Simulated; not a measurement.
# Ta2Ga3: one candidate of a structure search, part 4 of 4

Where does this trial cell of Ta2Ga3 go when cell and atoms are let free?

DFT PBE, scalar-relativistic, plane waves, PAW.

## 5. Final relaxation

The end of the coarse run is made exact in the group found at a tolerance of 0.06 Å and reduced to its primitive cell.

input.yaml reads:

```yaml
crystal:
  lattice:
    - [-2.5030141104, 2.5030141104, 3.800683931]
    - [2.5030141104, -2.5030141104, 3.800683931]
    - [2.5030141104, 2.5030141104, -3.800683931]
  atoms:
    - { symbol: Ta, position: [0.75, 0.25, 0.5] }
    - { symbol: Ta, position: [0.25, 0.75, 0.5] }
    - { symbol: Ga, position: [0.3369688964, 0.3369688964, 0.0] }
    - { symbol: Ga, position: [0.6630311036, 0.6630311036, 0.0] }
    - { symbol: Ga, position: [0.0, 0.0, 0.0] }
basis:
  ecutwfc: 420
kpoints:
  mp_grid: { grid: [10, 10, 10] }
hamiltonian:
  xc: pbe
scf:
  occupations: { method: gaussian, width: 0.1 }
output:
  forces: true
  stress: true
  eigenvalues: true
  write_density: true
  write_potential: true
  elf: true
  volumetric_format: npy
relax:
  adjacent_minimum: "off"
  f_tol: 0.01
  max_steps: 80
  cell: { stress_tol: 0.05 }
```

Command:

```console
$ dft run input.yaml --threads 1 --pin off --max-ram 2560MiB --backend cpu --events-out ev --progress --plain --runs-dir out
```

The log of the run:

```text
Warning: RAYON_NUM_THREADS=1 ignored (pool sized by the plan → 1); use --threads N
Engine: dft, aarch64-unknown-linux-gnu
Pseudopotentials: kind: paw
Pseudopotential: Ta, paw, valence charge 13, recommended cutoff 420 eV (normal), Ta.paw
Pseudopotential: Ga, paw, valence charge 13, recommended cutoff 420 eV (normal), Ga.paw
Functional definition: PBE
  parameter kappa = 0.804
  parameter beta = 0.06672455060314922
  exchange = pbe_x(kappa = kappa, mu = beta*pi^2/3)
  correlation = pbe_c(beta = beta)
Crystal: 5 atoms, lattice volume = 95.246 Å³
Basis set: ecut = 420 eV, 1889 PW (Γ), exchange–correlation on 72×72×72 points (8 copies of the dense FFT grid, shifted against one another)
Bands: 39, of which v1, the nominal top of the filled ones, is band 33 counted from 1 (32 counted from 0)
Symmetry: 16 space group operations
Space group: I4/mmm (ITA 139), of the structure as read, at distance tolerance 4.6e-5 Å
k-points: 102 of 1000
Non-local potential: Ta, projectors of the file, l = 0: 3, l = 1: 2, l = 2: 2, l = 3: 1
Non-local potential: Ga, projectors of the file, l = 0: 2, l = 1: 2, l = 2: 3, l = 3: 1
PAW form: soft (Blöchl's): semilocal exchange-correlation on the pseudo side does not see the compensation charge
PAW one-centre angular grid: Ta, 590 points (default); XC on 64 Gauss nodes
PAW one-centre angular grid: Ga, 590 points (default); XC on 64 Gauss nodes
Initial density: superposition of atomic densities (neutral atoms: chi_scale 0, normalization atom), corrected by the library's trained network
Initial wavefunctions: pseudopotential atomic-orbital guess
Functional: x = pbe(κ = 0.804, μ = 0.2195149727645171), c = pbe(β = 0.06672455060314922)
SCF iter   1: F=—  HF=-31210.700696 eV  |F-HF|=—  |Δ(HF+E_count)|=         —  Δρ=4.13e-3  dr2=2.10e-2  ethr=1.77e-3  ⟨swp⟩=5.8  Hψ=16476  notcnv=0
preconditioner: auto → Kerker (q_TF=auto, 2.560 Å⁻¹)  [metal: Δε(μ)=0.002 eV  Ē_g=12.006 eV  σ=0.100 eV  W_gap=0.01  n_scr=26 (ndim 8)  ℏωp=26.6 eV  f_vac=0.000  D(μ)=4.22/eV (n_scr^D=34)]
SCF iter   2: F=—  HF=-31210.697964 eV  |F-HF|=—  |Δ(HF+E_count)|=   2.73e-3  Δρ=2.41e-3  dr2=7.12e-3  ethr=3.23e-5  ⟨swp⟩=1.0  Hψ=4794  notcnv=0
SCF iter   3: F=—  HF=-31210.697158 eV  |F-HF|=—  |Δ(HF+E_count)|=   8.06e-4  Δρ=8.77e-4  dr2=6.87e-4  ethr=1.09e-5  ⟨swp⟩=2.0  Hψ=6222  notcnv=0
SCF iter   4: F=—  HF=-31210.696630 eV  |F-HF|=—  |Δ(HF+E_count)|=   5.27e-4  Δρ=2.38e-4  dr2=4.92e-5  ethr=1.06e-6  ⟨swp⟩=2.0  Hψ=6308  notcnv=0
SCF iter   5: F=—  HF=-31210.696628 eV  |F-HF|=—  |Δ(HF+E_count)|=   2.64e-6  Δρ=5.27e-5  dr2=2.17e-6  ethr=7.57e-8  ⟨swp⟩=2.0  Hψ=5864  notcnv=0
SCF iter   6: F=—  HF=-31210.696628 eV  |F-HF|=—  |Δ(HF+E_count)|=   2.10e-7  Δρ=1.71e-5  dr2=2.22e-7  ethr=3.34e-9  ⟨swp⟩=2.0  Hψ=6273  notcnv=0
SCF iter   7: F=—  HF=-31210.696628 eV  |F-HF|=—  |Δ(HF+E_count)|=   2.37e-8  Δρ=9.77e-6  dr2=7.51e-8  ethr=1.54e-10  ⟨swp⟩=12.4  Hψ=28768  notcnv=0
SCF iter   8: F=-31210.696627 eV  HF=-31210.696627 eV  |F-HF|=2.12e-8  |Δ(HF+E_count)|=   5.27e-8  Δρ=4.04e-6  dr2=1.76e-8  ethr=1.15e-10  ⟨swp⟩=8.0  Hψ=23248  notcnv=0
SCF 1 converged in 8 iterations: F = -31210.696627 eV  dr2 = 1.76e-8
relax step   1: F+E_penalty+E_count = -31210.69662745 eV  Δ(F+E_penalty+E_count) = +0.000e0 eV  max|allowed force component| = 4.765e-2 eV/Å  Δτ_max = 0.0000 Å  P = -0.153 GPa  Ω = 95.246 Å³  (8 SCF iters, dr2 threshold 1.00e-7 eV, accepted)
Crystal: 5 atoms, lattice volume = 95.039 Å³
Initial density: handed on by an earlier stage of this run
Initial wavefunctions: those handed on with the density
iter 1 solved again at ethr=4.61e-8 eV; its pass at ethr=3.10e-3 eV (dr2=3.00e-5 eV) is discarded
SCF iter   1: F=—  HF=-31210.697230 eV  |F-HF|=—  |Δ(HF+E_count)|=         —  Δρ=2.07e-4  dr2=4.14e-5  ethr=4.61e-8  ⟨swp⟩=3.0  Hψ=19266  notcnv=0
preconditioner: auto → Kerker (q_TF=auto, 2.561 Å⁻¹)  [metal: Δε(μ)=0.002 eV  Ē_g=11.941 eV  σ=0.100 eV  W_gap=0.01  n_scr=26 (ndim 8)  ℏωp=26.7 eV  f_vac=0.000  D(μ)=4.16/eV (n_scr^D=34)]
SCF iter   2: F=—  HF=-31210.697227 eV  |F-HF|=—  |Δ(HF+E_count)|=   3.67e-6  Δρ=1.21e-4  dr2=1.57e-5  ethr=4.61e-8  ⟨swp⟩=2.0  Hψ=6454  notcnv=0
SCF iter   3: F=—  HF=-31210.697224 eV  |F-HF|=—  |Δ(HF+E_count)|=   2.98e-6  Δρ=4.15e-5  dr2=1.51e-6  ethr=2.42e-8  ⟨swp⟩=2.0  Hψ=6138  notcnv=0
iter 4 did not close the SCF: its close was put off for the readings that it lacked (scf_convergence_deferred on its scf_iter line)
SCF iter   4: F=-31210.697222 eV  HF=-31210.697222 eV  |F-HF|=6.73e-8  |Δ(HF+E_count)|=   1.29e-6  Δρ=1.56e-5  dr2=2.04e-7  ethr=2.33e-9  ⟨swp⟩=2.0  Hψ=6462  notcnv=0
iter 5 did not close the SCF: its close was put off for the readings that it lacked (scf_convergence_deferred on its scf_iter line)
SCF iter   5: F=-31210.697222 eV  HF=-31210.697222 eV  |F-HF|=2.87e-9  |Δ(HF+E_count)|=   5.34e-9  Δρ=2.56e-6  dr2=6.18e-9  ethr=3.14e-10  ⟨swp⟩=2.2  Hψ=5501  notcnv=0
SCF iter   6: F=-31210.697222 eV  HF=-31210.697222 eV  |F-HF|=4.08e-9  |Δ(HF+E_count)|=   1.19e-9  Δρ=1.47e-6  dr2=1.76e-9  ethr=9.50e-12  ⟨swp⟩=5.0  Hψ=23118  notcnv=0
SCF 2 converged in 6 iterations: F = -31210.697222 eV  dr2 = 1.76e-9
relax step   2: F+E_penalty+E_count = -31210.69722223 eV  Δ(F+E_penalty+E_count) = -5.948e-4 eV  max|allowed force component| = 2.079e-2 eV/Å  Δτ_max = 0.0021 Å  P = -0.010 GPa  Ω = 95.039 Å³  energy of the carried Pulay correction = +6.512e-5 eV  (6 SCF iters, dr2 threshold 5.00e-7 eV, accepted)
Crystal: 5 atoms, lattice volume = 94.979 Å³
iter 1 solved again at ethr=1.14e-7 eV; its pass at ethr=3.10e-3 eV (dr2=7.41e-5 eV) is discarded
SCF iter   1: F=—  HF=-31210.697413 eV  |F-HF|=—  |Δ(HF+E_count)|=         —  Δρ=2.63e-4  dr2=1.02e-4  ethr=1.14e-7  ⟨swp⟩=3.0  Hψ=17063  notcnv=0
preconditioner: auto → Kerker (q_TF=auto, 2.561 Å⁻¹)  [metal: Δε(μ)=0.009 eV  Ē_g=11.946 eV  σ=0.100 eV  W_gap=0.05  n_scr=26 (ndim 8)  ℏωp=26.7 eV  f_vac=0.000  D(μ)=4.18/eV (n_scr^D=34)]
SCF iter   2: F=—  HF=-31210.697396 eV  |F-HF|=—  |Δ(HF+E_count)|=   1.65e-5  Δρ=1.62e-4  dr2=4.15e-5  ethr=1.14e-7  ⟨swp⟩=1.0  Hψ=3981  notcnv=0
SCF iter   3: F=—  HF=-31210.697388 eV  |F-HF|=—  |Δ(HF+E_count)|=   8.28e-6  Δρ=2.92e-5  dr2=8.51e-7  ethr=6.39e-8  ⟨swp⟩=2.0  Hψ=4892  notcnv=0
SCF iter   4: F=—  HF=-31210.697388 eV  |F-HF|=—  |Δ(HF+E_count)|=   3.61e-7  Δρ=1.84e-5  dr2=2.55e-7  ethr=1.31e-9  ⟨swp⟩=2.0  Hψ=6395  notcnv=0
iter 5 did not close the SCF: its close was put off for the readings that it lacked (scf_convergence_deferred on its scf_iter line)
SCF iter   5: F=-31210.697388 eV  HF=-31210.697388 eV  |F-HF|=1.01e-8  |Δ(HF+E_count)|=   8.29e-8  Δρ=5.78e-6  dr2=2.43e-8  ethr=3.92e-10  ⟨swp⟩=2.0  Hψ=6303  notcnv=0
SCF iter   6: F=-31210.697388 eV  HF=-31210.697388 eV  |F-HF|=2.56e-9  |Δ(HF+E_count)|=   1.34e-9  Δρ=1.60e-6  dr2=2.73e-9  ethr=3.74e-11  ⟨swp⟩=5.8  Hψ=23862  notcnv=0
SCF 3 converged in 6 iterations: F = -31210.697388 eV  dr2 = 2.73e-9
relax step   3: F+E_penalty+E_count = -31210.69738765 eV  Δ(F+E_penalty+E_count) = -1.654e-4 eV  max|allowed force component| = 8.197e-3 eV/Å  Δτ_max = 0.0014 Å  P = -0.048 GPa  Ω = 94.979 Å³  energy of the carried Pulay correction = +8.427e-5 eV  (6 SCF iters, dr2 threshold 8.94e-8 eV, accepted)
Crystal: 5 atoms, lattice volume = 94.935 Å³
iter 1 solved again at ethr=7.16e-9 eV; its pass at ethr=3.10e-3 eV (dr2=4.65e-6 eV) is discarded
SCF iter   1: F=—  HF=-31210.697409 eV  |F-HF|=—  |Δ(HF+E_count)|=         —  Δρ=5.08e-5  dr2=5.02e-6  ethr=7.16e-9  ⟨swp⟩=2.0  Hψ=16856  notcnv=0
preconditioner: auto → Kerker (q_TF=auto, 2.561 Å⁻¹)  [metal: Δε(μ)=0.011 eV  Ē_g=11.947 eV  σ=0.100 eV  W_gap=0.06  n_scr=26 (ndim 8)  ℏωp=26.7 eV  f_vac=0.000  D(μ)=4.19/eV (n_scr^D=34)]
SCF iter   2: F=—  HF=-31210.697411 eV  |F-HF|=—  |Δ(HF+E_count)|=   2.40e-6  Δρ=2.84e-5  dr2=1.72e-6  ethr=7.16e-9  ⟨swp⟩=1.4  Hψ=4096  notcnv=0
SCF iter   3: F=—  HF=-31210.697411 eV  |F-HF|=—  |Δ(HF+E_count)|=   4.09e-7  Δρ=1.36e-5  dr2=1.81e-7  ethr=2.64e-9  ⟨swp⟩=2.0  Hψ=6464  notcnv=0
SCF iter   4: F=—  HF=-31210.697411 eV  |F-HF|=—  |Δ(HF+E_count)|=   1.40e-7  Δρ=3.73e-6  dr2=1.68e-8  ethr=2.79e-10  ⟨swp⟩=2.0  Hψ=6460  notcnv=0
iter 5 did not close the SCF: its close was put off for the readings that it lacked (scf_convergence_deferred on its scf_iter line)
SCF iter   5: F=-31210.697411 eV  HF=-31210.697411 eV  |F-HF|=1.17e-9  |Δ(HF+E_count)|=   1.68e-9  Δρ=1.19e-6  dr2=1.25e-9  ethr=2.58e-11  ⟨swp⟩=2.0  Hψ=6458  notcnv=0
SCF iter   6: F=-31210.697411 eV  HF=-31210.697411 eV  |F-HF|=5.97e-10  |Δ(HF+E_count)|=  1.96e-10  Δρ=4.87e-7  dr2=1.89e-10  ethr=1.93e-12  ⟨swp⟩=4.7  Hψ=21010  notcnv=0
SCF 4 converged in 6 iterations: F = -31210.697411 eV  dr2 = 1.89e-10
relax step   4: F+E_penalty+E_count = -31210.69741065 eV  Δ(F+E_penalty+E_count) = -2.300e-5 eV  max|allowed force component| = 7.869e-4 eV/Å  Δτ_max = 0.0005 Å  P = +0.014 GPa  Ω = 94.935 Å³  energy of the carried Pulay correction = +9.818e-5 eV  (6 SCF iters, dr2 threshold 9.98e-9 eV, accepted)
Initial wavefunctions: pseudopotential atomic-orbital guess (no wavefunctions were taken with the density)
iter 1 solved again at ethr=5.56e-9 eV; its pass at ethr=3.10e-3 eV (dr2=3.61e-6 eV) is discarded
SCF iter   1: F=—  HF=-31210.697321 eV  |F-HF|=—  |Δ(HF+E_count)|=         —  Δρ=6.21e-6  dr2=5.95e-9  ethr=5.56e-9  ⟨swp⟩=3.7  Hψ=28200  notcnv=0
preconditioner: auto → Kerker (q_TF=auto, 2.561 Å⁻¹)  [metal: Δε(μ)=0.010 eV  Ē_g=11.948 eV  σ=0.100 eV  W_gap=0.06  n_scr=26 (ndim 8)  ℏωp=26.7 eV  f_vac=0.000  D(μ)=4.19/eV (n_scr^D=34)]
SCF iter   2: F=—  HF=-31210.697325 eV  |F-HF|=—  |Δ(HF+E_count)|=   3.81e-6  Δρ=4.52e-6  dr2=6.23e-9  ethr=9.15e-12  ⟨swp⟩=2.0  Hψ=6790  notcnv=0
SCF iter   3: F=—  HF=-31210.697325 eV  |F-HF|=—  |Δ(HF+E_count)|=   1.95e-9  Δρ=1.51e-6  dr2=6.18e-10  ethr=9.15e-12  ⟨swp⟩=2.0  Hψ=5835  notcnv=0
iter 4 did not close the SCF: its close was put off for the readings that it lacked (scf_convergence_deferred on its scf_iter line)
SCF iter   4: F=-31210.697325 eV  HF=-31210.697325 eV  |F-HF|=2.18e-11  |Δ(HF+E_count)|=  2.18e-10  Δρ=1.93e-7  dr2=2.00e-11  ethr=1.00e-12  ⟨swp⟩=2.0  Hψ=6397  notcnv=0
iter 5 did not close the SCF: its close was put off for the readings that it lacked (scf_convergence_deferred on its scf_iter line)
SCF iter   5: F=-31210.697325 eV  HF=-31210.697325 eV  |F-HF|=1.09e-11  |Δ(HF+E_count)|=  5.82e-11  Δρ=6.10e-8  dr2=2.01e-12  ethr=1.00e-12  ⟨swp⟩=1.0  Hψ=3978  notcnv=0
iter 6 did not close the SCF: its close was put off for the readings that it lacked (scf_convergence_deferred on its scf_iter line)
SCF iter   6: F=-31210.697325 eV  HF=-31210.697325 eV  |F-HF|=2.18e-11  |Δ(HF+E_count)|=  1.46e-11  Δρ=3.44e-8  dr2=4.27e-13  ethr=1.00e-12  ⟨swp⟩=1.0  Hψ=3978  notcnv=0
iter 7 did not close the SCF: its close was put off for the readings that it lacked (scf_convergence_deferred on its scf_iter line)
SCF iter   7: F=-31210.697325 eV  HF=-31210.697325 eV  |F-HF|=3.64e-12  |Δ(HF+E_count)|=  3.27e-11  Δρ=8.77e-9  dr2=4.31e-14  ethr=1.00e-12  ⟨swp⟩=1.0  Hψ=3978  notcnv=0
SCF iter   8: F=-31210.697325 eV  HF=-31210.697325 eV  |F-HF|=0.00e0  |Δ(HF+E_count)|=  3.64e-12  Δρ=3.12e-9  dr2=6.79e-15  ethr=1.00e-12  ⟨swp⟩=3.0  Hψ=12986  notcnv=0
SCF 5 converged in 8 iterations: F = -31210.697325 eV  dr2 = 6.79e-15
relax step   5: F+E_penalty+E_count = -31210.69732457 eV  Δ(F+E_penalty+E_count) = +8.608e-5 eV  max|allowed force component| = 7.939e-4 eV/Å  Δτ_max = 0.0000 Å  P = +0.014 GPa  Ω = 94.935 Å³  stress off target by 1.51e-2 GPa  SCF on the basis re-selected at this cell (its energy is not comparable with the rows above)  (8 SCF iters)
basis re-selected at this cell: Δ(F+E_penalty+E_count) = +8.608e-5 eV, ΔP = -0.000 GPa vs the last step (what re-selecting the basis moved, of the pressure what is left beyond the Pulay correction that the steps carried, after the strain that the cell walked since its last selection, with what the two solves' SCF thresholds leave and, on support functions, any second-order correction that the steps lacked; it is no measure of the basis error at this ecutwfc). This SCF's stress stands 1.51e-2 GPa from its target on what of the cell is left free (relax.cell.stress_tol is 5.00e-2 GPa) and its largest allowed force component is 7.94e-4 eV/Å (relax.f_tol is 1.00e-2 eV/Å): within both
SCF converged after 8 iterations
Free energy (F): -31210.697325 eV
Harris-Foulkes:  -31210.697325 eV  (|F-HF|=0.00e0)
Internal energy: -31210.676398 eV  (E = F + TS)
E sigma→0 (E₀):  -31210.686861 eV
Entropy (-TS):   -0.020926 eV (-4.185 meV/atom)
Fermi energy:    12.520693 eV
--- Per-component energies (eV) ---
  E_band       = -358.482778
  E_kinetic    = 1076.467362
  E_local      = -6875.730099  (includes V_loc(G=0)·N_el)
  E_nonlocal   = 1293.673338
  E_hartree    = 3084.598700
  E_xc         = -644.626461
  E_vxc        = -582.306040  (∫ρ·V_xc dr)
  E_paw        = -22748.080255  (= ΣΔE_a)
  E_vpaw       = -1439.784702  (= ΣTr[D̂ρ^β])
  E_aug_tail   = -0.000036  (compensation charges beyond the density's cutoff)
  E_ewald      = -6396.978947
  E_smearing   = -0.020926  (= −TS)
  E_closure    = 0.000000  (closes the sum)
  Σ components = -31210.697325   (vs F -31210.697325, Δ=0.00e0)
--- Forces (eV/Å), atoms counted from 1 ---
  atom   1  Ta    -0.00000000    -0.00000000     0.00000000
  atom   2  Ta    -0.00000000    -0.00000000     0.00000000
  atom   3  Ga     0.00000000    -0.00000000     0.00079390
  atom   4  Ga     0.00000000    -0.00000000    -0.00079390
  atom   5  Ga    -0.00000000     0.00000000     0.00000000
  max |Σ_I F_I| component: 2.86e-17 eV/Å
--- Stress (GPa, compression-positive) ---
        0.015106       0.000000       0.000000
        0.000000       0.015106      -0.000000
       -0.000000       0.000000       0.012326
  P = ⅓ Tr σ = 0.0142 GPa (0.142 kbar)
--- Band table (eV; the first three rows and the last of 102) ---
  k-point 0: bands = ["-55.4486", "-55.4424", "-22.0650", "-22.0426", "-21.9201", "-21.9201", "-21.8334", "-21.8334", "-2.1944", "-1.9640", "-1.9640", "-1.9023", "-1.8934", "-1.7328", "-1.7266", "-1.7266", "-1.6794", "-1.6461", "-1.6049", "-1.5345", "-1.5053", "-1.5053", "-1.5048", "2.5545", "6.5890", "9.0495", "10.0755", "10.0755", "10.3974", "11.2377", "12.8678", "12.8678", "14.0160", "14.4073", "14.4791", "14.4791", "14.8420", "14.8420", "15.3845"]
  k-point 1: bands = ["-55.4484", "-55.4427", "-22.0658", "-22.0417", "-21.9216", "-21.9110", "-21.8437", "-21.8328", "-2.1949", "-1.9656", "-1.9648", "-1.9022", "-1.8921", "-1.7426", "-1.7301", "-1.7180", "-1.6718", "-1.6415", "-1.6006", "-1.5345", "-1.5097", "-1.5064", "-1.5030", "2.6967", "6.6608", "8.4496", "10.1584", "10.4319", "10.8866", "11.1444", "12.1576", "12.7482", "13.4156", "13.4919", "14.0864", "14.3956", "15.1925", "15.4052", "15.6921"]
  k-point 2: bands = ["-55.4477", "-55.4433", "-22.0679", "-22.0394", "-21.9255", "-21.8871", "-21.8707", "-21.8312", "-2.1963", "-1.9695", "-1.9667", "-1.9019", "-1.8893", "-1.7511", "-1.7358", "-1.7117", "-1.6557", "-1.6294", "-1.5896", "-1.5344", "-1.5157", "-1.5096", "-1.5039", "3.1126", "6.8581", "7.7093", "10.3397", "10.3895", "10.7495", "10.9347", "12.2319", "12.4309", "12.5828", "12.7879", "13.6090", "14.4248", "15.1469", "15.3830", "16.0257"]
  k-point 101: bands = ["-55.4478", "-55.4433", "-22.0843", "-22.0259", "-21.9243", "-21.9243", "-21.8302", "-21.8302", "-2.2007", "-1.9658", "-1.9658", "-1.9137", "-1.8801", "-1.7309", "-1.7226", "-1.7226", "-1.6726", "-1.6497", "-1.5852", "-1.5382", "-1.5326", "-1.4984", "-1.4984", "4.5928", "5.1221", "6.1077", "10.3604", "10.3604", "11.3931", "11.5452", "12.6732", "12.6732", "12.7700", "12.7700", "14.4829", "14.5290", "14.9474", "15.9449", "16.0626"]
--- Relaxed structure (4 steps of the walk, 4 accepted, 1 SCFs on fresh bases) ---
  F+E_penalty+E_count = -31210.69732457 eV   max|allowed force component| = 7.939e-4 eV/Å   (the final SCF, on the basis selected at the relaxed cell)
  cell:  # Å, volume = 94.9345 Å³
    - [-2.504068549796526, 2.504068549796526, 3.785051053094907]
    - [2.504068549796526, -2.504068549796526, 3.785051053094907]
    - [2.504068549796526, 2.504068549796526, -3.785051053094907]
  atoms:
    - { symbol: Ta, position: [0.7499999999999999, 0.25, 0.49999999999999994] }
    - { symbol: Ta, position: [0.25, 0.7499999999999999, 0.49999999999999994] }
    - { symbol: Ga, position: [0.337365342205825, 0.337365342205825, -6.997363031808088e-35] }
    - { symbol: Ga, position: [0.6626346577941749, 0.6626346577941749, -1.101252836290806e-34] }
    - { symbol: Ga, position: [2.8526501865684954e-21, 2.8526501865685225e-21, 2.0438364264598817e-35] }
```

Wall time 1.7 min (1 thread of Arm Neoverse V2, shared host); peak memory 0.56 GiB.

Relaxation path:

| step | energy from step 1 (eV/cell) | largest force component (eV/Å) | pressure (GPa) | volume (Å³) |
| --- | --- | --- | --- | --- |
| 1 | 0.0000 | 0.0476 | -0.15 | 95.25 |
| 2 | -0.0006 | 0.0208 | -0.01 | 95.04 |
| 3 | -0.0008 | 0.0082 | -0.05 | 94.98 |
| 4 | -0.0008 | 0.0008 | 0.01 | 94.93 |
| 5 | -0.0007 | 0.0008 | 0.01 | 94.93 |

Step 1 is the start. Step 5 repeats the geometry before it on a plane-wave basis chosen anew for that cell, so its energy need not be comparable with the rows above.

Lengths and angles in the start's conventional setting:

|  | before | after | change |
| --- | --- | --- | --- |
| a (Å) | 5.006 | 5.008 | 0.0 % |
| b (Å) | 5.006 | 5.008 | 0.0 % |
| c (Å) | 7.601 | 7.570 | -0.4 % |
| volume (Å³/atom) | 19.05 | 18.99 | -0.3 % |
| shortest distance (Å) | 2.479 | 2.462 | -0.7 % |
| space group (0.01 Å) | I4/mmm | I4/mmm | same |

Forces and stress were held to the start's 16 operations: a distortion of lower symmetry was not tested.

The maps below are laid out on this run's own conventional cell (a, b, c = 5.008, 5.008, 7.570 Å).

Density in a lattice plane of the grid's cell (edges 5.01 and 7.57 Å, at 0.000 of the third edge), which holds Ta and Ga.

Ten even steps from ' ' (0.09 e/Å³) to '@' (52.28 e/Å³):
```
::                              
                                
                                
                                
                                
==..                          ..
%%--                          --
..                              
                                
                                
                                
..                              
%%--                          --
==..                          ..
                                
                                
                                
                                
::                              
@@--                          --
```
Columns run along the first of these edges and rows up along the second, over one cell in 16 and 20 even steps from the bottom left corner. Atoms in the plane (fractional): Ta at (0.50, 0.75), Ta at (0.50, 0.25), Ga at (0.00, 0.34), Ga at (0.00, 0.66), Ga at (0.00, 0.00).

ELF in the same plane.

Ten even steps from ' ' (0.02) to '@' (0.72):
```
  ..----++++==========++++--::..
------++==--::::--::::--==++----
====++++--..==%%@@%%==..--++++==
--====++----@@@@**@@@@----++====
::--==++==++@@++  ++@@++==++==--
..  --++++==%%%%**%%%%==++++--  
==  ::++**--==##@@##==--**++::  
....--==++--::::--::::--++==--..
------====----======----====----
======--::::==**##**==::::--====
------====----======----====----
....--==++--::::--::::--++==--..
==  ::++**--==##@@##==--**++::  
..  --++++==%%%%**%%%%==++++--  
::--==++==++@@++  ++@@++==++==--
--====++----@@@@**@@@@----++====
====++++--..==%%@@%%==..--++++==
------++==--::::--::::--==++----
  ..::--++++==========++++----..
**  ::--++******##******++--::  
```
Columns run along the first of these edges and rows up along the second, over one cell in 16 and 20 even steps from the bottom left corner. Atoms in the plane (fractional): Ta at (0.50, 0.75), Ta at (0.50, 0.25), Ga at (0.00, 0.34), Ga at (0.00, 0.66), Ga at (0.00, 0.00).

Both are smooth fields of the valence electrons: close to the nuclei they are not physical.

The highest ELF values outside the cores: 0.58 beside Ga, off the lines to its neighbours, 1.4 Å from Ga; 0.53 between the atoms, 1.9 Å from Ta.

## 6. What came out

This closing draws on all 4 parts. Changes of volume or cell count from the first structure of part 1.

| quantity | value |
| --- | --- |
| symmetry at the end (tolerance 0.05 Å) | space group I4/mmm (No. 139) |
| conventional cell | a = 5.008 Å, b = 5.008 Å, c = 7.570 Å, α = 90.00°, β = 90.00°, γ = 90.00° |
| volume | 18.99 Å³/atom |
| energy over the elements | +0.57 eV/atom |
| gap on the mesh | none (metal) |

The space group I4/mmm (No. 139) is kept, and the volume per atom shrinks by 9.1 % from the first guess. With a positive formation energy it can't be a ground state. No finished test with a distortion of lower symmetry is shown, so the end may be a saddle point. The runs treat Ta without spin-orbit coupling.
